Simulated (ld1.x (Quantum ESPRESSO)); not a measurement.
# Br, PAW: a sweep of the radius of the local potential

One potential is built and tested. Then the radius of the local potential is changed, to learn what it costs or gains.

The numbers are computed with ld1.x (Quantum ESPRESSO) 7.5 (LDA (PZ), fully relativistic, spin-unpolarised reference atom).

## 1. Settings

The settings as typed:

- element: bromine (Br, Z = 35)
- type: PAW
- frozen core: [Ne]
- valence charge: 25
- reference configuration: 3s2 3p6 3d10 4s2 4p3 (charge +2)
- partial waves: 3s (bound): rcut 0.75, rcutus 0.80 bohr; 4s (bound): rcut 0.75, rcutus 0.80 bohr; 3p (bound): rcut 0.75, rcutus 0.85 bohr; 4p (bound): rcut 0.75, rcutus 0.85 bohr; 3d (bound): rcut 0.80, rcutus 1.10 bohr; 3d channel at -4.15 Ry: rcut 0.80, rcutus 1.10 bohr
- local potential: all-electron potential smoothed inside 0.52 bohr (lloc = -1)
- core correction: Bessel-smoothed model core inside 0.55 bohr
- augmentation charge: BESSEL, radius 0.60 bohr

The nodes and maxima of the atom's own shells, from an earlier all-electron run, set the scale for the radii.

All-electron outer shells of the reference configuration (LDA (PZ), scalar-relativistic, ld1.x):

```tsv
shell	level (eV)	outermost node (bohr)	outermost maximum (bohr)
2p	-1552.22	–	0.13
3s	-261.33	0.23	0.48
3p	-197.34	0.21	0.48
3d	-91.08	–	0.43
4s	-42.07	0.67	1.38
4p	-28.43	0.70	1.58
4f	-3.98	–	5.72
```

## 2. Generation of the first potential

File Br.in:

```
 &input
   title='Br', zed=35., rel=2, dft='PZ', iswitch=3,
   config='[Ar] 3d10 4s2 4p3', rel_dist='average',
   nld=5, rlderiv=1.20, eminld=-21.0, emaxld=5.0, deld=0.1
 /
 &inputp
   pseudotype=3, lpaw=.true., tm=.true., lloc=-1, rcloc=0.52,
   nlcc=.true., new_core_ps=.true., rcore=0.55,
   which_augfun='BESSEL', rmatch_augfun=0.60,
   file_pseudopw='Br.UPF', file_wfcaegen='ae.wfc', file_wfcncgen='nc.wfc', file_beta='beta', file_chi='chi', file_wfcusgen='us.wfc'
 /
6
3S  1  0   2.00   0.00  0.75  0.80  0.0
4S  2  0   2.00   0.00  0.75  0.80  0.0
3P  2  1   6.00   0.00  0.75  0.85  0.0
4P  3  1   3.00   0.00  0.75  0.85  0.0
3D  3  2  10.00   0.00  0.80  1.10  0.0
3D  3  2   0.00  -4.15  0.80  1.10  0.0
 &test
   configts(1)='3s2 3p6 3d10 4s2 4p3'
 /
```

Command:

```console
$ ld1.x < Br.in > Br.out
```

The output, Br.out (without the banner and most projector matrices):

```text
     Program LD1 v.7.5
     --------------------------- All-electron run ----------------------------

     Br
     dirac relativistic calculation

     atomic number is 35.00
     dft =PZ   lsd =0 sic =0 latt =0  beta=0.20 tr2=1.0E-14
     Exchange-correlation= PZ
                           (   1   1   0   0   0   0   0)
     mesh =1213 r(mesh) =  98.95369 a.u. xmin = -7.00 dx = 0.01250
     1 Ry =  13.60569312 eV, c = 137.03599908

     n l j   nl                  e(Ry)          e(Ha)          e(eV)
     Spin orbit split results
     1 0 0.5 1S 1( 2.00)      -978.7009      -489.3504    -13315.9039
     2 0 0.5 2S 1( 2.00)      -128.9200       -64.4600     -1754.0464
     2 1 0.5 2P 1( 2.00)      -116.3843       -58.1921     -1583.4886
     2 1 1.5 2P 1( 4.00)      -112.8993       -56.4496     -1536.0730
     3 0 0.5 3S 1( 2.00)       -19.2004        -9.6002      -261.2350
     3 1 0.5 3P 1( 2.00)       -14.8396        -7.4198      -201.9037
     3 1 1.5 3P 1( 4.00)       -14.3361        -7.1681      -195.0528
     3 2 1.5 3D 1( 4.00)        -6.7396        -3.3698       -91.6972
     3 2 2.5 3D 1( 6.00)        -6.6595        -3.3297       -90.6067
     4 0 0.5 4S 1( 2.00)        -3.0913        -1.5456       -42.0590
     4 1 0.5 4P 1( 1.00)        -2.1224        -1.0612       -28.8771
     4 1 1.5 4P 1( 2.00)        -2.0736        -1.0368       -28.2122
     Averaged results
     1 0     1S 1( 2.00)      -978.7009      -489.3504    -13315.9039
     2 0     2S 1( 2.00)      -128.9200       -64.4600     -1754.0464
     2 1     2P 1( 6.00)      -114.0609       -57.0305     -1551.8782
     3 0     3S 1( 2.00)       -19.2004        -9.6002      -261.2350
     3 1     3P 1( 6.00)       -14.5040        -7.2520      -197.3364
     3 2     3D 1(10.00)        -6.6915        -3.3458       -91.0429
     4 0     4S 1( 2.00)        -3.0913        -1.5456       -42.0590
     4 1     4P 1( 3.00)        -2.0898        -1.0449       -28.4338

     final scf error:  7.6E-15 reached in  24 iterations

     Etot =   -5203.961981 Ry,   -2601.980991 Ha,  -70803.509741 eV

     Ekin =    5334.644256 Ry,    2667.322128 Ha,   72581.532668 eV
     Encl =  -12519.214008 Ry,   -6259.607004 Ha, -170332.583929 eV
     Eh   =    2156.857558 Ry,    1078.428779 Ha,   29345.542038 eV
     Exc  =    -176.249787 Ry,     -88.124894 Ha,   -2398.000517 eV

     normalization and overlap integrals

     s(1S/1S) =  1.000000  <r> =   0.0428  <r2> =    0.0025  r(max) =   0.0279
     s(2S/2S) =  1.000000  <r> =   0.1896  <r2> =    0.0424  r(max) =   0.1604
     s(2P/2P) =  1.000000  <r> =   0.1629  <r2> =    0.0326  r(max) =   0.1249
     s(2P/2P) =  1.000000  <r> =   0.1668  <r2> =    0.0340  r(max) =   0.1280
     s(3S/3S) =  1.000000  <r> =   0.5523  <r2> =    0.3511  r(max) =   0.4817
     s(3P/3P) =  1.000000  <r> =   0.5574  <r2> =    0.3644  r(max) =   0.4758
     s(3P/3P) =  1.000000  <r> =   0.5680  <r2> =    0.3782  r(max) =   0.4817
     s(3D/3D) =  1.000000  <r> =   0.5868  <r2> =    0.4269  r(max) =   0.4305
     s(3D/3D) =  1.000000  <r> =   0.5909  <r2> =    0.4328  r(max) =   0.4305
     s(4S/4S) =  1.000000  <r> =   1.5869  <r2> =    2.8618  r(max) =   1.3766
     s(4P/4P) =  1.000000  <r> =   1.8283  <r2> =    3.8333  r(max) =   1.5599
     s(4P/4P) =  1.000000  <r> =   1.8593  <r2> =    3.9626  r(max) =   1.5796

     ------------------------ End of All-electron run ------------------------

     --------------------- Generating PAW atomic setup --------------------

      Generating local potential from pseudized AE potential:
      Matching radius rcloc =   0.5200

      Local pseudo, rcloc= 0.519 Estimated cut-off energy=    89.09 Ry

      Computing core charge for nlcc:

       r > 0.55 : true rho core
      Core charge pseudized with two Bessel functions
      Integrated core pseudo-charge :   0.50

     Fully relativistic calculation: |psi|^2

     Wfc 3S LC norm =  0.99923456 SC norm =  0.00076494 missing  0.00000050
     Speed at rcutus      1.737 a.u.,  v/c =  0.012678,  (v/c)^2 = -0.00016072

     Wfc 4S LC norm =  0.99987152 SC norm =  0.00011598 missing  0.00001251
     Speed at rcutus      1.049 a.u.,  v/c =  0.007656,  (v/c)^2 =  0.00005861

     Wfc 3P LC norm =  0.99928437 SC norm =  0.00071528 missing  0.00000035
     Speed at rcutus      0.961 a.u.,  v/c =  0.007013,  (v/c)^2 = -0.00004918

     Wfc 3P LC norm =  0.99930486 SC norm =  0.00069394 missing  0.00000120
     Speed at rcutus      0.824 a.u.,  v/c =  0.006012,  (v/c)^2 = -0.00003615

     Wfc 4P LC norm =  0.99990214 SC norm =  0.00009543 missing  0.00000243
     Speed at rcutus      1.004 a.u.,  v/c =  0.007328,  (v/c)^2 =  0.00005370

     Wfc 4P LC norm =  0.99990491 SC norm =  0.00007471 missing  0.00002037
     Speed at rcutus      0.911 a.u.,  v/c =  0.006647,  (v/c)^2 =  0.00004419

     Wfc 3D LC norm =  0.99942474 SC norm =  0.00057505 missing  0.00000021
     Speed at rcutus      0.626 a.u.,  v/c =  0.004565,  (v/c)^2 =  0.00002084

     Wfc 3D LC norm =  0.99943055 SC norm =  0.00056540 missing  0.00000405
     Speed at rcutus      0.648 a.u.,  v/c =  0.004731,  (v/c)^2 =  0.00002238
      Wfc-us  3S rcutus= 0.794  Estimated cut-off energy=    83.13 Ry
      Wfc-us  4S rcutus= 0.794  Estimated cut-off energy=   162.46 Ry
      Wfc-us  3P rcutus= 0.856  Estimated cut-off energy=   114.19 Ry
      Wfc-us  3P rcutus= 0.856  Estimated cut-off energy=   113.82 Ry
      Wfc-us  4P rcutus= 0.856  Estimated cut-off energy=   211.81 Ry
      Wfc-us  4P rcutus= 0.856  Estimated cut-off energy=   209.67 Ry
      Wfc-us  3D rcutus= 1.099  Estimated cut-off energy=    99.47 Ry
      Wfc-us  3D rcutus= 1.099  Estimated cut-off energy=    99.40 Ry
      Wfc-us  3D rcutus= 1.099  Estimated cut-off energy=   167.45 Ry
      Wfc-us  3D rcutus= 1.099  Estimated cut-off energy=   166.27 Ry

     Required augmentation: BESSEL   radius:    0.600000
     Suggested rho cutoff for augmentation: 272.79 Ry

     Estimated PAW energy = -938.327790 Ryd

     The PAW screened D coefficients
    50.68618    21.10813     0.00000     0.00000     0.00000     0.00000
     0.00000     0.00000     0.00000     0.00000
    21.10813     8.75804     0.00000     0.00000     0.00000     0.00000
     0.00000     0.00000     0.00000     0.00000
     0.00000     0.00000     3.09481     0.00000     5.14804     0.00000
     0.00000     0.00000     0.00000     0.00000
     0.00000     0.00000     0.00000     3.89794     0.00000     4.83083
     0.00000     0.00000     0.00000     0.00000
     0.00000     0.00000     5.14804     0.00000     2.67277     0.00000
     0.00000     0.00000     0.00000     0.00000
     0.00000     0.00000     0.00000     4.83083     0.00000     2.40219
     0.00000     0.00000     0.00000     0.00000
     0.00000     0.00000     0.00000     0.00000     0.00000     0.00000
    -5.91643     0.00000    -2.27100     0.00000
     0.00000     0.00000     0.00000     0.00000     0.00000     0.00000
     0.00000    -5.81935     0.00000    -2.29697
     0.00000     0.00000     0.00000     0.00000     0.00000     0.00000
    -2.27100     0.00000    -1.90218     0.00000
     0.00000     0.00000     0.00000     0.00000     0.00000     0.00000
     0.00000    -2.29697     0.00000    -1.78293

     The PAW descreened D coefficients (US)
    11.54296     4.09093     0.00000     0.00000     0.00000     0.00000
     0.00000     0.00000     0.00000     0.00000
     4.09093     1.27617     0.00000     0.00000     0.00000     0.00000
     0.00000     0.00000     0.00000     0.00000
     0.00000     0.00000    15.99998     0.00000    -1.26250     0.00000
     0.00000     0.00000     0.00000     0.00000
     0.00000     0.00000     0.00000    14.66901     0.00000    -0.78147
     0.00000     0.00000     0.00000     0.00000
     0.00000     0.00000    -1.26250     0.00000    -4.12096     0.00000
     0.00000     0.00000     0.00000     0.00000
     0.00000     0.00000     0.00000    -0.78147     0.00000    -3.26564
     0.00000     0.00000     0.00000     0.00000
     0.00000     0.00000     0.00000     0.00000     0.00000     0.00000
    51.36801     0.00000    19.06755     0.00000
     0.00000     0.00000     0.00000     0.00000     0.00000     0.00000
     0.00000    50.93071     0.00000    19.87171
     0.00000     0.00000     0.00000     0.00000     0.00000     0.00000
    19.06755     0.00000    -0.47455     0.00000
     0.00000     0.00000     0.00000     0.00000     0.00000     0.00000
     0.00000    19.87171     0.00000     1.66864

     ------------------- End of pseudopotential generation -------------------

     [... the all-electron block is printed once more ...]


     Computing logarithmic derivative in   1.20734
     Computing logarithmic derivative in   1.20734
     Computing the partial wave expansion
     R is outside the sphere for l=    0 j= 0.50
     R is outside the sphere for l=    0 j= 0.50
     R is outside the sphere for l=    1 j= 0.50
     R is outside the sphere for l=    1 j= 0.50
     R is outside the sphere for l=    1 j= 1.50
     R is outside the sphere for l=    1 j= 1.50
     R is outside the sphere for l=    2 j= 1.50
     R is outside the sphere for l=    2 j= 1.50
     R is outside the sphere for l=    2 j= 2.50
     R is outside the sphere for l=    2 j= 2.50

     ---------------------- Testing the pseudopotential ----------------------

     Br
     dirac relativistic calculation

     atomic number is 35.00   valence charge is 25.00
     dft = SLA  PZ   NOGX NOGC   lsd =0 sic =0 latt =0  beta=0.20 tr2=1.0E-14
     mesh =1213 r(mesh) =  98.95369 xmin = -7.00 dx = 0.01250

     n l  j  nl             e AE (Ry)       e PS (Ry)    De AE-PS (Ry)
     1 0 0.5 3S   1( 2.00)      -19.20042      -19.20056        0.00014
     2 1 0.5 3P   1( 2.00)      -14.83965      -14.83974        0.00010
     2 1 1.5 3P   1( 4.00)      -14.33612      -14.33625        0.00013
     3 2 1.5 3D   1( 4.00)       -6.73962       -6.73969        0.00007
     3 2 2.5 3D   1( 6.00)       -6.65947       -6.65955        0.00008
     2 0 0.5 4S   1( 2.00)       -3.09128       -3.09126       -0.00003
     3 1 0.5 4P   1( 1.00)       -2.12243       -2.12232       -0.00011
     3 1 1.5 4P   1( 2.00)       -2.07356       -2.07356        0.00000

     eps = 2.8E-15  iter =  8

     Etot =   -5203.961981 Ry,   -2601.980991 Ha,  -70803.509741 eV
     Etotps =  -938.327043 Ry,    -469.163522 Ha,  -12766.589797 eV

     Ekin =     911.739428 Ry,     455.869714 Ha,   12404.846867 eV
     Encl =   -2317.930329 Ry,   -1158.965164 Ha,  -31537.048733 eV
     Ehrt =     644.113641 Ry,     322.056821 Ha,    8763.612540 eV
     Ecxc =    -176.249784 Ry,     -88.124892 Ha,   -2398.000471 eV
     (Ecc =      -0.945594 Ry,      -0.472797 Ha,     -12.865458 eV)

     ---------------------- End of pseudopotential test ----------------------
```

Wall time 1.9 s (1 thread, shared host). This counts the later configuration tests of the new file too.

(Part 1 of 3 ends here.)
